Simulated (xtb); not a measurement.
**GFN2-xTB run of CH5NOSeSi (SMILES O[Si]1([SeH])CN1)**

We compute a geometry optimisation of CH5NOSeSi. 

The calculation is run with xtb 6.7.1 later snapshot.

1 further run of the same task is left out (set aside as unsound or not needed).

## (1) The system as given

CH5NOSeSi: 10 atoms, total charge 0, spin state singlet. SMILES: `O[Si]1([SeH])CN1`. The shape comes from a force field and isn't a relaxed structure. This is one conformer, not always the lowest. The run starts from this shape.

Bond lengths: O1–Si2 1.700 Å, Si2–Se3 2.281 Å, Si2–C4 1.880 Å, Si2–N5 1.845 Å, C4–N5 1.406 Å, O1–H6 0.998 Å, Se3–H7 1.564 Å, C4–H8 1.116 Å, C4–H9 1.041 Å, N5–H10 1.061 Å. Some angles: O1–Si2–Se3 118.7°, O1–Si2–C4 118.8°, O1–Si2–N5 106.5°, Se3–Si2–C4 121.6°, Se3–Si2–N5 108.5°, C4–Si2–N5 44.4°, Si2–C4–N5 66.5°, Si2–N5–C4 69.2°, Si2–O1–H6 104.7°, Si2–Se3–H7 90.2°.

## (2) A structure relaxation at GFN2-xTB

The input, struc.xyz:

```xyz
10

O     -1.83690    -0.53830     0.37010
Si    -0.52670     0.27400    -0.34740
Se    -0.38390     2.53930    -0.12180
C      0.90270    -0.73970    -1.02950
N      1.00470    -0.48210     0.34930
H     -1.87630    -0.18320     1.30240
H     -0.07700     2.37410     1.40320
H      0.60950    -1.79360    -1.24820
H      1.56940    -0.18970    -1.60980
H      0.69770    -1.31200     0.93480
```

The run is started by

```bash
$ xtb struc.xyz -o tight --gfn2 | tee xtb.out
```

Standard output:

```text
* xtb version 6.7.1
   ID    Z sym.   atoms
    1    8 O      1
    2   14 Si     2
    3   34 Se     3
    4    6 C      4
    5    7 N      5
    6    1 H      6-10

           -------------------------------------------------
          |                Calculation Setup                |
           -------------------------------------------------

          program call               : xtb struc.xyz -o tight --gfn2
          coordinate file            : struc.xyz
          omp threads                :                     1

           -------------------------------------------------
          |                 G F N 2 - x T B                 |
           -------------------------------------------------

      * Hamiltonian:
        H0-scaling (s, p, d)           1.850000    2.230000    2.230000
        zeta-weighting                 0.500000
      * Dispersion:
        s8                             2.700000
        a1                             0.520000
        a2                             5.000000
        s9                             5.000000
      * Repulsion:
        kExp                           1.500000    1.000000
        rExp                           1.000000
      * Coulomb:
        alpha                          2.000000
        third order                    shell-resolved
        anisotropic                    true
        a3                             3.000000
        a5                             4.000000
        cn-shift                       1.200000
        cn-exp                         4.000000
        max-rad                        5.000000

          ...................................................
          :                      SETUP                      :
          :.................................................:
          :  # basis functions                  37          :
          :  # atomic orbitals                  35          :
          :  # shells                           17          :
          :  # electrons                        30          :
          :  max. iterations                   250          :
          :  Hamiltonian                  GFN2-xTB          :
          :  restarted?                      false          :
          :  GBSA solvation                  false          :
          :  PC potential                    false          :
          :  electronic temp.          300.0000000     K    :
          :  accuracy                    1.0000000          :
          :  -> integral cutoff          0.2500000E+02      :
          :  -> integral neglect         0.1000000E-07      :
          :  -> SCF convergence          0.1000000E-05 Eh   :
          :  -> wf. convergence          0.1000000E-03 e    :
          :  Broyden damping             0.4000000          :
          :  net charge                          0          :
          :  unpaired electrons                  0          :
          ...................................................

 iter      E             dE          RMSdq      gap      omega  full diag
   1    -16.6013145 -0.166013E+02  0.669E+00    2.16       0.0  T
   2    -16.6290923 -0.277778E-01  0.396E+00    2.25       1.0  T
   3    -16.6213556  0.773661E-02  0.316E+00    2.73       1.0  T
[... 10 lines of this table left out ...]
  14    -16.6755393 -0.996209E-09  0.253E-04    2.53     125.2  T

   *** convergence criteria satisfied after 14 iterations ***

         #    Occupation            Energy/Eh            Energy/eV
      -------------------------------------------------------------
         1        2.0000           -0.7988066             -21.7366
       ...           ...                  ...                  ...
         9        2.0000           -0.4949515             -13.4683
        10        2.0000           -0.4853628             -13.2074
        11        2.0000           -0.4733526             -12.8806
[... 8 lines of this table left out ...]
        20                         -0.1148172              -3.1243
       ...                                ...                  ...
        35                          1.0776684              29.3248
      -------------------------------------------------------------
                  HL-Gap            0.0929788 Eh            2.5301 eV
             Fermi-level           -0.3070943 Eh           -8.3565 eV

 SCC (total)                   0 d,  0 h,  0 min,  0.007 sec
 SCC setup                      ...        0 min,  0.000 sec (  1.123%)
 Dispersion                     ...        0 min,  0.000 sec (  0.625%)
 classical contributions        ...        0 min,  0.000 sec (  0.116%)
 integral evaluation            ...        0 min,  0.001 sec ( 12.580%)
 iterations                     ...        0 min,  0.004 sec ( 61.892%)
 molecular gradient             ...        0 min,  0.002 sec ( 22.554%)
 printout                       ...        0 min,  0.000 sec (  0.892%)

[... 36 lines left out ...]
          :   energy convergence         0.1000000E-05 Eh   :
[... 27 lines left out ...]
 * total energy  :   -16.5637955 Eh     change       -0.6088996E-10 Eh
[... 33 lines left out ...]
 * total energy  :   -16.5851447 Eh     change       -0.6144432E-02 Eh
[... 33 lines left out ...]
 * total energy  :   -16.5902978 Eh     change       -0.1894226E-02 Eh
[... 33 lines left out ...]
 * total energy  :   -16.5921809 Eh     change       -0.7599197E-03 Eh
[... 33 lines left out ...]
 * total energy  :   -16.5932269 Eh     change       -0.5288772E-03 Eh
[... 33 lines left out ...]
 * total energy  :   -16.5939825 Eh     change       -0.3104357E-03 Eh
[... 33 lines left out ...]
 * total energy  :   -16.5937612 Eh     change        0.3508897E-03 Eh
[... 33 lines left out ...]
 * total energy  :   -16.5945397 Eh     change       -0.9763782E-04 Eh
[... 33 lines left out ...]
 * total energy  :   -16.5948312 Eh     change       -0.1211829E-03 Eh
[... 33 lines left out ...]
 * total energy  :   -16.5950866 Eh     change       -0.8724694E-04 Eh
[... 44 lines left out ...]
 * total energy  :   -16.5952577 Eh     change       -0.8999884E-04 Eh
[... 33 lines left out ...]
 * total energy  :   -16.5956026 Eh     change       -0.1818501E-03 Eh
[... 33 lines left out ...]
 * total energy  :   -16.5958089 Eh     change       -0.7763699E-04 Eh
[... 33 lines left out ...]
 * total energy  :   -16.5958738 Eh     change       -0.2807239E-04 Eh
[... 35 lines left out ...]
 * total energy  :   -16.5959150 Eh     change       -0.1147575E-04 Eh
[... 33 lines left out ...]
 * total energy  :   -16.5959361 Eh     change       -0.2560424E-04 Eh
[... 34 lines left out ...]
 * total energy  :   -16.5959609 Eh     change       -0.1760564E-04 Eh
[... 37 lines left out ...]
 * total energy  :   -16.5959875 Eh     change       -0.1339054E-04 Eh
[... 33 lines left out ...]
 * total energy  :   -16.5960467 Eh     change       -0.4912936E-04 Eh
[... 33 lines left out ...]
 * total energy  :   -16.5956758 Eh     change        0.4039595E-03 Eh
[... 33 lines left out ...]
 * total energy  :   -16.5961556 Eh     change       -0.2714958E-04 Eh
[... 44 lines left out ...]
 * total energy  :   -16.5961975 Eh     change       -0.3150750E-03 Eh
[... 33 lines left out ...]
 * total energy  :   -16.5962678 Eh     change       -0.2454653E-04 Eh
[... 33 lines left out ...]
 * total energy  :   -16.5954194 Eh     change        0.9108026E-03 Eh
[... 35 lines left out ...]
 * total energy  :   -16.5963756 Eh     change       -0.1502540E-04 Eh
[... 33 lines left out ...]
 * total energy  :   -16.5964061 Eh     change       -0.2541854E-04 Eh
[... 35 lines left out ...]
 * total energy  :   -16.5964365 Eh     change       -0.2090325E-04 Eh
[... 35 lines left out ...]
 * total energy  :   -16.5964646 Eh     change       -0.4737103E-05 Eh
[... 33 lines left out ...]
 * total energy  :   -16.5964716 Eh     change       -0.2465924E-05 Eh
[... 23 lines left out ...]
   *** GEOMETRY OPTIMIZATION CONVERGED AFTER 58 ITERATIONS ***
[... 18 lines left out ...]
 final structure:
[... 61 lines left out ...]
          :  -> SCF convergence          0.1000000E-05 Eh   :
[... 11 lines left out ...]
   *** convergence criteria satisfied after 3 iterations ***
[... 16 lines left out ...]
 SCC (total)                   0 d,  0 h,  0 min,  0.004 sec
 SCC setup                      ...        0 min,  0.000 sec (  1.287%)
 Dispersion                     ...        0 min,  0.000 sec (  0.677%)
 classical contributions        ...        0 min,  0.000 sec (  0.202%)
 integral evaluation            ...        0 min,  0.001 sec ( 21.429%)
 iterations                     ...        0 min,  0.001 sec ( 34.621%)
 molecular gradient             ...        0 min,  0.002 sec ( 40.037%)
 printout                       ...        0 min,  0.000 sec (  1.389%)

         :::::::::::::::::::::::::::::::::::::::::::::::::::::
         ::                     SUMMARY                     ::
         :::::::::::::::::::::::::::::::::::::::::::::::::::::
         :: total energy             -16.596472541146 Eh    ::
         :: gradient norm              0.000530530880 Eh/a0 ::
         :: HOMO-LUMO gap              3.614222816484 eV    ::
         ::.................................................::
         :: SCC energy               -16.736668530611 Eh    ::
         :: -> isotropic ES            0.052160781328 Eh    ::
         :: -> anisotropic ES          0.001403764906 Eh    ::
         :: -> anisotropic XC          0.005849960411 Eh    ::
         :: -> dispersion             -0.006674544635 Eh    ::
         :: repulsion energy           0.140195989465 Eh    ::
         :: add. restraining           0.000000000000 Eh    ::
         :: total charge               0.000000000000 e     ::
         :::::::::::::::::::::::::::::::::::::::::::::::::::::

           -------------------------------------------------
          |                Property Printout                |
           -------------------------------------------------

    * Orbital Energies and Occupations

         #    Occupation            Energy/Eh            Energy/eV
      -------------------------------------------------------------
         1        2.0000           -0.7997261             -21.7617
       ...           ...                  ...                  ...
         3        2.0000           -0.6767534             -18.4154
         4        2.0000           -0.6009191             -16.3518
         5        2.0000           -0.5632258             -15.3262
[... 20 lines of this table left out ...]
        26                          0.1189767               3.2375
       ...                                ...                  ...
        35                          1.2048728              32.7863
      -------------------------------------------------------------
                  HL-Gap            0.1328202 Eh            3.6142 eV
             Fermi-level           -0.2949815 Eh           -8.0269 eV

     #   Z          covCN         q      C6AA      α(0)
     1   8          1.576    -0.444    21.775     6.297
     2  14          3.349     0.572   110.456    20.982
     3  34          1.802    -0.361   248.102    27.448
[... 6 lines of this table left out ...]
    10   1          0.860     0.141     1.465     1.896

 Mol. C6AA /au·bohr⁶  :       2220.064107
 Mol. C8AA /au·bohr⁸  :      98313.144928
 Mol. α(0) /au        :         79.668142

Wiberg/Mayer (AO) data.
largest (>0.10) Wiberg bond orders for each atom

 ---------------------------------------------------------------------------
     #   Z sym  total        # sym  WBO       # sym  WBO       # sym  WBO
 ---------------------------------------------------------------------------
     1   8      2.218 --     2      1.192     6      0.876
     2  14      4.003 --     1      1.192     5      1.096     3      0.870
                             4      0.815
     3  34      2.054 --     7      0.962     2      0.870
     4   6      3.930 --     8      0.995     5      0.994     9      0.986
                             2      0.815
     5   7      3.175 --     2      1.096     4      0.994    10      0.958
     6   1      0.898 --     1      0.876
     7   1      0.974 --     3      0.962
     8   1      1.000 --     4      0.995
     9   1      0.999 --     4      0.986
    10   1      0.980 --     5      0.958
 ---------------------------------------------------------------------------

Topologies differ in total number of bonds
Writing topology from bond orders to xtbtopo.mol

molecular dipole:
                 x           y           z       tot (Debye)
 q only:       -0.273      -0.199      -0.375
   full:       -0.323      -0.605      -0.398       2.015
molecular quadrupole (traceless):
                xx          xy          yy          xz          yz          zz
 q only:        4.461       2.405      -4.123       1.408      -1.956      -0.338
  q+dip:        6.588       2.238      -5.962       1.040      -2.718      -0.626
   full:        6.551       2.105      -5.009       0.687      -2.281      -1.542

           -------------------------------------------------
          |                Geometry Summary                 |
           -------------------------------------------------

      molecular mass/u    :      154.1014350
   center of mass at/Å    :       -0.4720681       1.0449926       0.4146002
  moments of inertia/u·Å² :        0.1119829E+03   0.3314681E+03   0.4059478E+03
rotational constants/cm⁻¹ :        0.1505375E+00   0.5085748E-01   0.4152660E-01

 * 9 selected distances

     #   Z          #   Z                                           value/Å
     1   8          2  14                                         1.6206392
     2  14          3  34                                         2.2639743 (max)
     2  14          4   6                                         1.8625173
     2  14          5   7                                         1.7126486
     1   8          6   1                                         0.9553085 (min)
     3  34          7   1                                         1.4284443
     4   6          8   1                                         1.0819946
     4   6          9   1                                         1.0827487
     5   7         10   1                                         1.0062526

 * 8 distinct bonds (by element types)

   Z      Z             #   av. dist./Å        max./Å        min./Å
   1 H    6 C           2     1.0823717     1.0827487     1.0819946
   1 H    7 N           1     1.0062526     1.0062526     1.0062526
   1 H    8 O           1     0.9553085     0.9553085     0.9553085
[... 4 lines of this table left out ...]
  14 Si  34 Se          1     2.2639743     2.2639743     2.2639743

optimized geometry written to: xtbopt.xyz

           -------------------------------------------------
          | TOTAL ENERGY              -16.596472541146 Eh   |
          | GRADIENT NORM               0.000530530880 Eh/α |
          | HOMO-LUMO GAP               3.614222816484 eV   |
           -------------------------------------------------

------------------------------------------------------------------------
------------------------------------------------------------------------
 total:
 * wall-time:     0 d,  0 h,  0 min,  0.329 sec
 *  cpu-time:     0 d,  0 h,  0 min,  0.329 sec
 * ratio c/w:     1.000 speedup
 SCF:
 * wall-time:     0 d,  0 h,  0 min,  0.007 sec
 *  cpu-time:     0 d,  0 h,  0 min,  0.007 sec
 * ratio c/w:     1.000 speedup
 ANC optimizer:
 * wall-time:     0 d,  0 h,  0 min,  0.313 sec
 *  cpu-time:     0 d,  0 h,  0 min,  0.313 sec
 * ratio c/w:     1.000 speedup
```

Standard error:

```text
normal termination of xtb
```

It also wrote xtbopt.xyz:

```text
10
 energy: -16.596472541146 gnorm: 0.000530530880 xtb: 6.7.1
O           -1.88884175273266       -0.63913455447707        0.56207852188777
Si          -0.49754196849822        0.11954680953566        0.22272873221432
Se          -0.67855299933708        2.33006407680194        0.67707131002412
C            0.75558399889751       -0.62491356250530       -0.93676427879690
N            1.04157263543905       -0.56352289573649        0.53530957111589
H           -2.72962023887842       -0.21940651949960        0.39022386264882
H            0.69391159245295        2.62111032379884        0.40858319473252
H            0.55471709659445       -1.60589600191662       -1.34668880637203
H            1.48220771643683       -0.07438800780414       -1.52095958156179
H            1.34976391962738       -1.39465966819672        1.01151747410769
```

Run time: 0.34 s. Hardware: 1 thread of Arm Neoverse V1, shared host.

The path in brief:

```
step  energy from the first frame kept (eV)
   0                                 0.0000
   3                                -0.6696
   6                                -0.7724
   9                                -0.8130
  12                                -0.8154
  15                                -0.8412
  18                                -0.8515
  21                                -0.8606
  24                                -0.8711
  27                                -0.8737
  30                                -0.8746
  33                                -0.8756
  36                                -0.8776
  39                                -0.8798
  42                                -0.8817
  45                                -0.8853
  48                                -0.8865
  51                                -0.8876
  54                                -0.8890
  57                                -0.8892
```

After the run. Bond lengths: O1–Si2 1.621 Å, Si2–Se3 2.264 Å, Si2–C4 1.863 Å, Si2–N5 1.713 Å, C4–N5 1.501 Å, O1–H6 0.955 Å, Se3–H7 1.428 Å, C4–H8 1.082 Å, C4–H9 1.083 Å, N5–H10 1.006 Å. Some angles: O1–Si2–Se3 110.3°, O1–Si2–C4 121.4°, O1–Si2–N5 123.1°, Se3–Si2–C4 124.7°, Se3–Si2–N5 115.1°, C4–Si2–N5 49.4°, Si2–C4–N5 60.1°, Si2–N5–C4 70.5°, Si2–O1–H6 120.8°, Si2–Se3–H7 94.8°.

## (3) What came out

At GFN2-xTB:

| quantity | value |
| --- | --- |
| total energy at the end | -16.59647 Eh |
| dipole moment | 2.02 D |
| HOMO energy | -9.83 eV |
| LUMO energy | -6.22 eV |
| HOMO–LUMO gap | 3.61 eV |
| dispersion energy | -17.52 kJ/mol |
| mean polarisability (D4 model) | 79.7 bohr³ |

What this shows: At the final geometry: Bond lengths: O1–Si2 1.621 Å, Si2–Se3 2.264 Å, Si2–C4 1.863 Å, Si2–N5 1.713 Å, C4–N5 1.501 Å, O1–H6 0.955 Å, Se3–H7 1.428 Å, C4–H8 1.082 Å, C4–H9 1.083 Å, N5–H10 1.006 Å. Some angles: O1–Si2–Se3 110.3°, O1–Si2–C4 121.4°, O1–Si2–N5 123.1°, Se3–Si2–C4 124.7°, Se3–Si2–N5 115.1°, C4–Si2–N5 49.4°, Si2–C4–N5 60.1°, Si2–N5–C4 70.5°, Si2–O1–H6 120.8°, Si2–Se3–H7 94.8°. The optimisation took 58 steps and changed the energy by -0.889 eV. Mulliken charges run from -0.44 on O1 to +0.57 on Si2.
